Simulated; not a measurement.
# Sb4C3: what a guessed cell relaxes into, part 3 of 3

Where does this trial cell of Sb4C3 go when cell and atoms are let free?

DFT PBE, scalar-relativistic, plane waves, PAW. The steps go on from the part before.

## 4. Relaxation on the finer mesh

The end of the coarse run is made exact in the group found at a tolerance of 0.06 Å and reduced to its primitive cell.

The input, input.yaml:

```yaml
crystal:
  lattice:
    - [0.0, 5.0864622461, 5.0864622461]
    - [5.0864622461, 0.0, 5.0864622461]
    - [5.0864622461, 5.0864622461, 0.0]
  atoms:
    - { symbol: Sb, position: [0.8759848825, 0.3720453524, 0.8759848825] }
    - { symbol: Sb, position: [0.8759848825, 0.8759848825, 0.8759848825] }
    - { symbol: Sb, position: [0.3720453524, 0.8759848825, 0.8759848825] }
    - { symbol: Sb, position: [0.8759848825, 0.8759848825, 0.3720453524] }
    - { symbol: C, position: [0.0, 0.0, 0.0] }
    - { symbol: C, position: [0.25, 0.25, 0.25] }
    - { symbol: C, position: [0.75, 0.75, 0.75] }
basis:
  ecutwfc: 420
kpoints:
  mp_grid: { grid: [6, 6, 6] }
hamiltonian:
  xc: pbe
scf:
  occupations: { method: gaussian, width: 0.1 }
output:
  forces: true
  stress: true
  eigenvalues: true
relax:
  adjacent_minimum: "off"
  f_tol: 0.01
  max_steps: 80
  cell: { stress_tol: 0.05 }
```

Command:

```sh
$ dft run input.yaml --threads 1 --pin off --max-ram 2048MiB --backend cpu --events-out ev --progress --plain --runs-dir out
```

Log:

```text
Warning: RAYON_NUM_THREADS=1 ignored (pool sized by the plan → 1); use --threads N
Engine: dft, x86_64-unknown-linux-gnu
Pseudopotentials: kind: paw
Pseudopotential: Sb, paw, valence charge 15, recommended cutoff 420 eV (normal), Sb.paw
Pseudopotential: C, paw, valence charge 4, recommended cutoff 420 eV (normal), C.paw
Functional definition: PBE
  parameter kappa = 0.804
  parameter beta = 0.06672455060314922
  exchange = pbe_x(kappa = kappa, mu = beta*pi^2/3)
  correlation = pbe_c(beta = beta)
Crystal: 7 atoms, lattice volume = 263.195 Å³
Basis set: ecut = 420 eV, 5065 PW (Γ), exchange–correlation on 100×100×100 points (8 copies of the dense FFT grid, shifted against one another)
Bands: 44, of which v1, the nominal top of the filled ones, is band 36 counted from 1 (35 counted from 0)
Symmetry: 24 space group operations
Space group: F-43m (ITA 216), of the structure as read, at distance tolerance 6.4e-5 Å
k-points: 16 of 216 (time reversal used)
Non-local potential: Sb, projectors of the file, l = 0: 2, l = 1: 2, l = 2: 2, l = 3: 2
Non-local potential: C, projectors of the file, l = 0: 2, l = 1: 2, l = 2: 1
PAW form: soft (Blöchl's): semilocal exchange-correlation on the pseudo side does not see the compensation charge
PAW one-centre angular grid: Sb, 590 points (default); XC on 64 Gauss nodes
PAW one-centre angular grid: C, 110 points (default); XC on 64 Gauss nodes
Initial density: superposition of atomic densities (neutral atoms: chi_scale 0, normalization atom), corrected by the library's trained network
Initial wavefunctions: pseudopotential atomic-orbital guess
Functional: x = pbe(κ = 0.804, μ = 0.2195149727645171), c = pbe(β = 0.06672455060314922)
SCF iter   1: F=—  HF=-26672.200380 eV  |F-HF|=—  |Δ(HF+E_count)|=         —  Δρ=1.83e-2  dr2=3.01e0  ethr=1.77e-3  ⟨swp⟩=8.0  Hψ=3014  notcnv=0
preconditioner: auto → LDOS  [metal: Δε(μ)=0.038 eV  Ē_g=6.310 eV  σ=0.100 eV  W_gap=0.21  n_scr=58 (ndim 8)  ℏωp=12.9 eV  f_vac=0.186  D(μ)=9.19/eV (n_scr^D=64)  β→1.0]
SCF iter   2: F=—  HF=-26672.070126 eV  |F-HF|=—  |Δ(HF+E_count)|=   1.30e-1  Δρ=1.67e-3  dr2=2.08e-2  ethr=1.77e-3  ⟨swp⟩=1.2  Hψ=836  notcnv=0
SCF iter   3: F=—  HF=-26672.071727 eV  |F-HF|=—  |Δ(HF+E_count)|=   1.60e-3  Δρ=6.24e-4  dr2=1.62e-3  ethr=2.90e-5  ⟨swp⟩=2.0  Hψ=841  notcnv=0  defer=5
SCF iter   4: F=—  HF=-26672.071852 eV  |F-HF|=—  |Δ(HF+E_count)|=   1.25e-4  Δρ=3.09e-4  dr2=4.61e-4  ethr=2.25e-6  ⟨swp⟩=2.0  Hψ=1253  notcnv=0  defer=5
SCF iter   5: F=—  HF=-26672.071744 eV  |F-HF|=—  |Δ(HF+E_count)|=   1.08e-4  Δρ=1.07e-4  dr2=5.11e-5  ethr=6.40e-7  ⟨swp⟩=2.0  Hψ=1261  notcnv=0  defer=5
SCF iter   6: F=—  HF=-26672.071678 eV  |F-HF|=—  |Δ(HF+E_count)|=   6.58e-5  Δρ=2.90e-5  dr2=3.24e-6  ethr=7.10e-8  ⟨swp⟩=2.6  Hψ=1291  notcnv=0  defer=5
SCF iter   7: F=—  HF=-26672.071678 eV  |F-HF|=—  |Δ(HF+E_count)|=   1.64e-7  Δρ=8.84e-6  dr2=7.39e-7  ethr=4.50e-9  ⟨swp⟩=2.9  Hψ=1332  notcnv=0  defer=5
SCF iter   8: F=-26672.071678 eV  HF=-26672.071678 eV  |F-HF|=4.31e-9  |Δ(HF+E_count)|=   1.64e-8  Δρ=1.98e-6  dr2=1.91e-8  ethr=1.39e-10  ⟨swp⟩=7.5  Hψ=2587  notcnv=0
SCF 1 converged in 8 iterations: F = -26672.071678 eV  dr2 = 1.91e-8
relax step   1: F+E_penalty+E_count = -26672.07167816 eV  Δ(F+E_penalty+E_count) = +0.000e0 eV  max|allowed force component| = 2.115e-3 eV/Å  Δτ_max = 0.0000 Å  P = +0.165 GPa  Ω = 263.195 Å³  (8 SCF iters, dr2 threshold 1.00e-7 eV, accepted)
Crystal: 7 atoms, lattice volume = 264.464 Å³
Initial density: handed on by an earlier stage of this run
Initial wavefunctions: those handed on with the density
iter 1 solved again at ethr=2.09e-6 eV; its pass at ethr=3.10e-3 eV (dr2=1.50e-3 eV) is discarded
SCF iter   1: F=—  HF=-26672.072062 eV  |F-HF|=—  |Δ(HF+E_count)|=         —  Δρ=5.21e-4  dr2=1.68e-3  ethr=2.09e-6  ⟨swp⟩=3.0  Hψ=3502  notcnv=0
preconditioner: auto → LDOS  [metal: Δε(μ)=0.007 eV  Ē_g=6.291 eV  σ=0.100 eV  W_gap=0.04  n_scr=58 (ndim 8)  ℏωp=12.9 eV  f_vac=0.200  D(μ)=11.97/eV (n_scr^D=112)  β→1.0]
SCF iter   2: F=—  HF=-26672.071897 eV  |F-HF|=—  |Δ(HF+E_count)|=   1.65e-4  Δρ=1.50e-4  dr2=1.49e-4  ethr=2.09e-6  ⟨swp⟩=2.0  Hψ=736  notcnv=0
SCF iter   3: F=—  HF=-26672.071891 eV  |F-HF|=—  |Δ(HF+E_count)|=   5.68e-6  Δρ=3.59e-5  dr2=6.75e-6  ethr=2.07e-7  ⟨swp⟩=1.7  Hψ=730  notcnv=0
SCF iter   4: F=—  HF=-26672.071829 eV  |F-HF|=—  |Δ(HF+E_count)|=   6.23e-5  Δρ=1.96e-5  dr2=9.42e-7  ethr=9.37e-9  ⟨swp⟩=2.0  Hψ=1277  notcnv=0
SCF iter   5: F=—  HF=-26672.071829 eV  |F-HF|=—  |Δ(HF+E_count)|=   2.87e-7  Δρ=4.18e-6  dr2=9.87e-8  ethr=1.31e-9  ⟨swp⟩=2.0  Hψ=1266  notcnv=0
SCF iter   6: F=-26672.071829 eV  HF=-26672.071829 eV  |F-HF|=1.06e-8  |Δ(HF+E_count)|=   8.35e-9  Δρ=1.61e-6  dr2=1.19e-8  ethr=9.40e-11  ⟨swp⟩=4.6  Hψ=2267  notcnv=0
SCF 2 converged in 6 iterations: F = -26672.071829 eV  dr2 = 1.19e-8
relax step   2: F+E_penalty+E_count = -26672.07182872 eV  Δ(F+E_penalty+E_count) = -1.506e-4 eV  max|allowed force component| = 3.519e-4 eV/Å  Δτ_max = 0.0005 Å  P = +0.020 GPa  Ω = 264.464 Å³  energy of the carried Pulay correction = -5.815e-4 eV  (6 SCF iters, dr2 threshold 6.77e-8 eV, accepted)
Initial wavefunctions: pseudopotential atomic-orbital guess (no wavefunctions were taken with the density)
iter 1 solved again at ethr=1.03e-6 eV; its pass at ethr=3.10e-3 eV (dr2=7.42e-4 eV) is discarded
SCF iter   1: F=—  HF=-26672.072524 eV  |F-HF|=—  |Δ(HF+E_count)|=         —  Δρ=1.27e-5  dr2=4.96e-7  ethr=1.03e-6  ⟨swp⟩=2.9  Hψ=4535  notcnv=0
eigensolver tolerance schedule: the retry pair's looser diagonalisation over-reported the residual by 1494.47 of it (diagonalisation noise at 0.99 of the residual, at the tolerance the schedule requests for it); recorded, not acted on — ethr = c·dr2/N_el stays at c = 1.0e-1
preconditioner: auto → LDOS  [metal: Δε(μ)=0.007 eV  Ē_g=6.293 eV  σ=0.100 eV  W_gap=0.04  n_scr=58 (ndim 8)  ℏωp=12.9 eV  f_vac=0.201  D(μ)=11.97/eV (n_scr^D=112)  β→1.0]
SCF iter   2: F=—  HF=-26672.072466 eV  |F-HF|=—  |Δ(HF+E_count)|=   5.80e-5  Δρ=3.08e-6  dr2=3.44e-8  ethr=6.90e-10  ⟨swp⟩=3.0  Hψ=1445  notcnv=0
SCF iter   3: F=—  HF=-26672.072466 eV  |F-HF|=—  |Δ(HF+E_count)|=   4.66e-9  Δρ=7.97e-7  dr2=2.44e-9  ethr=4.78e-11  ⟨swp⟩=2.0  Hψ=1206  notcnv=0
SCF iter   4: F=—  HF=-26672.072466 eV  |F-HF|=—  |Δ(HF+E_count)|=  2.04e-10  Δρ=3.88e-7  dr2=1.12e-9  ethr=3.39e-12  ⟨swp⟩=2.0  Hψ=1265  notcnv=0
SCF iter   5: F=—  HF=-26672.072466 eV  |F-HF|=—  |Δ(HF+E_count)|=    0.00e0  Δρ=1.86e-7  dr2=1.42e-10  ethr=1.55e-12  ⟨swp⟩=1.0  Hψ=704  notcnv=0
SCF iter   6: F=-26672.072466 eV  HF=-26672.072466 eV  |F-HF|=1.46e-11  |Δ(HF+E_count)|=    0.00e0  Δρ=4.11e-8  dr2=7.00e-12  ethr=1.00e-12  ⟨swp⟩=4.7  Hψ=2267  notcnv=0
SCF 3 converged in 6 iterations: F = -26672.072466 eV  dr2 = 7.00e-12
relax step   3: F+E_penalty+E_count = -26672.07246569 eV  Δ(F+E_penalty+E_count) = -6.370e-4 eV  max|allowed force component| = 3.270e-4 eV/Å  Δτ_max = 0.0000 Å  P = +0.022 GPa  Ω = 264.464 Å³  stress off target by 2.20e-2 GPa  SCF on the basis re-selected at this cell (its energy is not comparable with the rows above)  (6 SCF iters)
basis re-selected at this cell: Δ(F+E_penalty+E_count) = -6.370e-4 eV, ΔP = +0.002 GPa vs the last step (what re-selecting the basis moved, of the pressure what is left beyond the Pulay correction that the steps carried, after the strain that the cell walked since its last selection, with what the two solves' SCF thresholds leave and, on support functions, any second-order correction that the steps lacked; it is no measure of the basis error at this ecutwfc). This SCF's stress stands 2.20e-2 GPa from its target on what of the cell is left free (relax.cell.stress_tol is 5.00e-2 GPa) and its largest allowed force component is 3.27e-4 eV/Å (relax.f_tol is 1.00e-2 eV/Å): within both
SCF converged after 6 iterations
Free energy (F): -26672.072466 eV
Harris-Foulkes:  -26672.072466 eV  (|F-HF|=1.46e-11)
Internal energy: -26672.012642 eV  (E = F + TS)
E sigma→0 (E₀):  -26672.042554 eV
Entropy (-TS):   -0.059824 eV (-8.546 meV/atom)
Fermi energy:    2.964079 eV
--- Per-component energies (eV) ---
  E_band       = -1117.873797
  E_kinetic    = 1058.857153
  E_local      = -10336.370349  (includes V_loc(G=0)·N_el)
  E_nonlocal   = 1533.883258
  E_hartree    = 4579.326089
  E_xc         = -683.501922
  E_vxc        = -543.686479  (∫ρ·V_xc dr)
  E_paw        = -18593.230985  (= ΣΔE_a)
  E_vpaw       = -1989.209430  (= ΣTr[D̂ρ^β])
  E_aug_tail   = 0.000003  (compensation charges beyond the density's cutoff)
  E_ewald      = -4230.975889
  E_smearing   = -0.059824  (= −TS)
  E_closure    = -0.000000  (closes the sum)
  Σ components = -26672.072466   (vs F -26672.072466, Δ=0.00e0)
--- Forces (eV/Å), atoms counted from 1 ---
  atom   1  Sb     0.00032698    -0.00032698     0.00032698
  atom   2  Sb    -0.00032698    -0.00032698    -0.00032698
  atom   3  Sb    -0.00032698     0.00032698     0.00032698
  atom   4  Sb     0.00032698     0.00032698    -0.00032698
  atom   5  C      0.00000000    -0.00000000     0.00000000
  atom   6  C     -0.00000000    -0.00000000    -0.00000000
  atom   7  C     -0.00000000     0.00000000    -0.00000000
  max |Σ_I F_I| component: 2.20e-16 eV/Å
--- Stress (GPa, compression-positive) ---
        0.021991       0.000000       0.000000
        0.000000       0.021991      -0.000000
        0.000000      -0.000000       0.021991
  P = ⅓ Tr σ = 0.0220 GPa (0.220 kbar)
--- Band table (eV; the first three rows and the last of 16) ---
  k-point 0: bands = ["-26.1905", "-26.1307", "-26.1307", "-26.1307", "-26.0957", "-26.0957", "-26.0820", "-26.0820", "-26.0820", "-26.0780", "-26.0780", "-26.0780", "-26.0721", "-26.0721", "-26.0721", "-26.0711", "-26.0711", "-26.0536", "-26.0536", "-26.0536", "-10.4367", "-9.0343", "-6.0811", "-6.0811", "-6.0811", "-5.3767", "-2.1768", "-2.1768", "-2.1768", "-1.1256", "1.6013", "1.6013", "2.5023", "2.5023", "2.5023", "3.3736", "3.3736", "3.3736", "3.7723", "3.7723", "3.7723", "4.9341", "4.9341", "4.9341"]
  k-point 1: bands = ["-26.1872", "-26.1320", "-26.1298", "-26.1298", "-26.0945", "-26.0945", "-26.0836", "-26.0815", "-26.0815", "-26.0783", "-26.0777", "-26.0777", "-26.0725", "-26.0725", "-26.0721", "-26.0713", "-26.0713", "-26.0559", "-26.0559", "-26.0536", "-10.3910", "-9.1470", "-6.0932", "-6.0932", "-5.9170", "-5.3784", "-2.5436", "-2.1150", "-2.1150", "-0.7081", "1.5839", "1.5839", "2.3990", "2.5060", "2.5060", "3.0093", "3.2814", "3.2814", "3.8141", "3.8141", "3.9276", "4.7783", "4.7783", "4.9405"]
  k-point 2: bands = ["-26.1794", "-26.1358", "-26.1280", "-26.1280", "-26.0915", "-26.0915", "-26.0874", "-26.0800", "-26.0800", "-26.0786", "-26.0769", "-26.0769", "-26.0738", "-26.0738", "-26.0721", "-26.0715", "-26.0715", "-26.0615", "-26.0615", "-26.0536", "-10.2757", "-9.3816", "-6.1169", "-6.1169", "-5.6018", "-5.3347", "-3.0956", "-1.9868", "-1.9868", "0.0412", "1.6235", "1.6235", "1.7586", "2.2981", "2.2981", "2.9533", "3.2576", "3.2576", "3.8858", "3.8858", "3.8877", "4.5112", "4.5112", "4.9534"]
  k-point 15: bands = ["-26.1605", "-26.1542", "-26.1236", "-26.1235", "-26.0913", "-26.0902", "-26.0827", "-26.0818", "-26.0786", "-26.0779", "-26.0764", "-26.0758", "-26.0739", "-26.0739", "-26.0727", "-26.0720", "-26.0713", "-26.0696", "-26.0621", "-26.0619", "-9.9960", "-9.7795", "-6.1916", "-6.1805", "-5.3729", "-4.4843", "-4.3724", "-1.6385", "-1.6348", "1.0159", "1.0293", "1.3636", "1.4606", "2.4247", "2.4323", "2.8751", "2.9752", "3.0231", "3.3200", "3.4247", "4.2688", "4.3875", "4.7300", "4.8565"]
--- Relaxed structure (2 steps of the walk, 2 accepted, 1 SCFs on fresh bases) ---
  F+E_penalty+E_count = -26672.07246569 eV   max|allowed force component| = 3.270e-4 eV/Å   (the final SCF, on the basis selected at the relaxed cell)
  cell:  # Å, volume = 264.4639 Å³
    - [-6.369215041119487e-34, 5.09462423169932, 5.09462423169932]
    - [5.09462423169932, -4.866080291415289e-33, 5.09462423169932]
    - [5.09462423169932, 5.09462423169932, -3.974390185658561e-33]
  atoms:
    - { symbol: Sb, position: [0.8760119230481416, 0.37196423085557506, 0.8760119230481417] }
    - { symbol: Sb, position: [0.8760119230481416, 0.8760119230481416, 0.8760119230481416] }
    - { symbol: Sb, position: [0.37196423085557506, 0.8760119230481416, 0.8760119230481417] }
    - { symbol: Sb, position: [0.8760119230481416, 0.8760119230481416, 0.37196423085557506] }
    - { symbol: C, position: [1.9810185848467065e-18, 1.9825411167868542e-18, 1.984063648727002e-18] }
    - { symbol: C, position: [0.24999999999999997, 0.24999999999999997, 0.24999999999999997] }
    - { symbol: C, position: [0.7499999999999999, 0.7499999999999999, 0.7499999999999999] }
```

Run time: 54 s. Hardware: 1 thread of Intel Xeon Platinum 8488C (Sapphire Rapids), shared host; peak memory 0.57 GiB.

The steps of the relaxation:

| step | energy from step 1 (eV/cell) | largest force component (eV/Å) | pressure (GPa) | volume (Å³) |
| --- | --- | --- | --- | --- |
| 1 | 0.0000 | 0.0021 | 0.16 | 263.19 |
| 2 | -0.0002 | 0.0004 | 0.02 | 264.46 |
| 3 | -0.0008 | 0.0003 | 0.02 | 264.46 |

Step 1 is the start. Step 3 repeats the geometry before it on a plane-wave basis chosen anew for that cell, so its energy need not be comparable with the rows above.

Lengths and angles in the start's conventional setting:

|  | before | after | change |
| --- | --- | --- | --- |
| a (Å) | 10.173 | 10.189 | +0.2 % |
| b (Å) | 10.173 | 10.189 | +0.2 % |
| c (Å) | 10.173 | 10.189 | +0.2 % |
| volume (Å³/atom) | 37.60 | 37.78 | +0.5 % |
| shortest distance (Å) | 2.185 | 2.188 | +0.1 % |
| space group (0.01 Å) | F-43m | F-43m | same |

The run keeps the 24 symmetry operations of the start, so it could not have lowered the symmetry.

## 5. Summary of results

This closing draws on all 3 parts. Changes of volume or cell count from the first structure of part 1.

```
                              quantity                                                                         value
symmetry at the end (tolerance 0.05 Å)                                                   space group F-43m (No. 216)
                     conventional cell  a = 10.189 Å, b = 10.189 Å, c = 10.189 Å, α = 90.00°, β = 90.00°, γ = 90.00°
                                volume                                                                 37.78 Å³/atom
              energy over the elements                                                                 +2.68 eV/atom
                       gap on the mesh                                                                  none (metal)
```

The space group F-43m (No. 216) is kept, and the volume per atom grows by 40.1 % from the first guess. The formation energy is positive, so the separate elements lie lower. No finished test with a distortion of lower symmetry is shown, so the end may be a saddle point. The runs treat Sb without spin-orbit coupling. Where forces pass 15 eV/Å atoms stand far too close, the PAW spheres overlap strongly and those numbers are rough.
